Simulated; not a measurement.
**C8H15N: relaxing the atoms and harmonic vibrations**

Computed with an electronic-structure code (DFT PBE+D3(BJ), Gaussian basis def2-SVP, and further levels as typed in the inputs, unless a step's input says otherwise).

## (1) The system as given

Bond lengths (14 of 25 bonds, heavy atoms first): C1–C2 1.525 Å, C2–C3 1.526 Å, C3–C4 1.527 Å, C4–N5 1.466 Å, N5–C6 1.465 Å, C6–C7 1.528 Å, C4–C8 1.529 Å, C7–C8 1.529 Å, C1–C9 1.524 Å, C8–C9 1.538 Å, C1–H10 1.096 Å, C1–H11 1.097 Å, C2–H12 1.096 Å, C2–H13 1.097 Å. Angles (14 of 51 angles, heavy atoms first): C1–C2–C3 111.2°, C2–C1–C9 111.0°, C2–C3–C4 113.6°, C3–C4–N5 113.1°, C3–C4–C8 114.0°, N5–C4–C8 102.1°, C4–N5–C6 105.9°, N5–C6–C7 106.1°, C6–C7–C8 104.9°, C4–C8–C7 102.0°, C4–C8–C9 113.6°, C7–C8–C9 111.0°, C1–C9–C8 111.9°, C1–C2–H12 109.6°.

As a file:

```xyz
24

C     2.1216    0.1321    0.3375
C     1.6007    1.3756   -0.3749
C     0.5655    1.0104   -1.4350
C    -0.5698    0.1376   -0.9049
N    -1.4681    0.8526    0.0069
C    -2.2472   -0.1797    0.6951
C    -1.3944   -1.4473    0.6622
C    -0.1013   -1.0322   -0.0396
C     0.9809   -0.6460    0.9826
H     2.8474    0.4245    1.1047
H     2.6503   -0.5107   -0.3767
H     2.4359    1.9054   -0.8469
H     1.1603    2.0642    0.3561
H     0.1626    1.9257   -1.8854
H     1.0726    0.4660   -2.2422
H    -1.1558   -0.2359   -1.7557
H    -2.0766    1.4904   -0.5028
H    -3.2008   -0.3514    0.1834
H    -2.4630    0.1317    1.7216
H    -1.2215   -1.8560    1.6631
H    -1.9064   -2.2157    0.0704
H     0.2790   -1.8480   -0.6661
H     1.3758   -1.5533    1.4552
H     0.5523   -0.0401    1.7914
```

## (2) Relaxing the atoms: C8H15N

Input file input.yaml:

```yaml
relax:
  f_tol: 0.01
  max_steps: 200
crystal:
  periodic: [false, false, false]
  atoms:
    - { symbol: C, position_ang: [2.12162, 0.132107, 0.337487] }
    - { symbol: C, position_ang: [1.600725, 1.375551, -0.374889] }
    - { symbol: C, position_ang: [0.565467, 1.010416, -1.434961] }
    - { symbol: C, position_ang: [-0.569769, 0.137647, -0.904886] }
    - { symbol: "N", position_ang: [-1.468083, 0.852613, 0.006923] }
    - { symbol: C, position_ang: [-2.247234, -0.179714, 0.695117] }
    - { symbol: C, position_ang: [-1.394385, -1.447312, 0.662213] }
    - { symbol: C, position_ang: [-0.101339, -1.032215, -0.039649] }
    - { symbol: C, position_ang: [0.980931, -0.64595, 0.982552] }
    - { symbol: H, position_ang: [2.847407, 0.424462, 1.10466] }
    - { symbol: H, position_ang: [2.650347, -0.510745, -0.376718] }
    - { symbol: H, position_ang: [2.435942, 1.905428, -0.846858] }
    - { symbol: H, position_ang: [1.160263, 2.064225, 0.356137] }
    - { symbol: H, position_ang: [0.162602, 1.925695, -1.885386] }
    - { symbol: H, position_ang: [1.072604, 0.465997, -2.242223] }
    - { symbol: H, position_ang: [-1.155824, -0.235914, -1.755737] }
    - { symbol: H, position_ang: [-2.076633, 1.490436, -0.502784] }
    - { symbol: H, position_ang: [-3.200848, -0.35136, 0.183391] }
    - { symbol: H, position_ang: [-2.46298, 0.131749, 1.721569] }
    - { symbol: H, position_ang: [-1.221526, -1.855987, 1.663136] }
    - { symbol: H, position_ang: [-1.906442, -2.215738, 0.070363] }
    - { symbol: H, position_ang: [0.278996, -1.848028, -0.666114] }
    - { symbol: H, position_ang: [1.37584, -1.553309, 1.455228] }
    - { symbol: H, position_ang: [0.552318, -0.04005, 1.791427] }
basis:
  gaussian: { orbitals: def2-SVP }
hamiltonian:
  xc: pbe
  dispersion: d3bj
```

Started as:

```sh
> dft run input.yaml --threads 2 --pin off --max-ram 6144MiB --backend cpu --events-out ev --progress --plain --runs-dir out
```

Q: Estimate wall time and peak memory on 2 threads of Intel Xeon Platinum 8488C (Sapphire Rapids), shared host.

About 2.2 min, with a peak of 0.34 GiB.
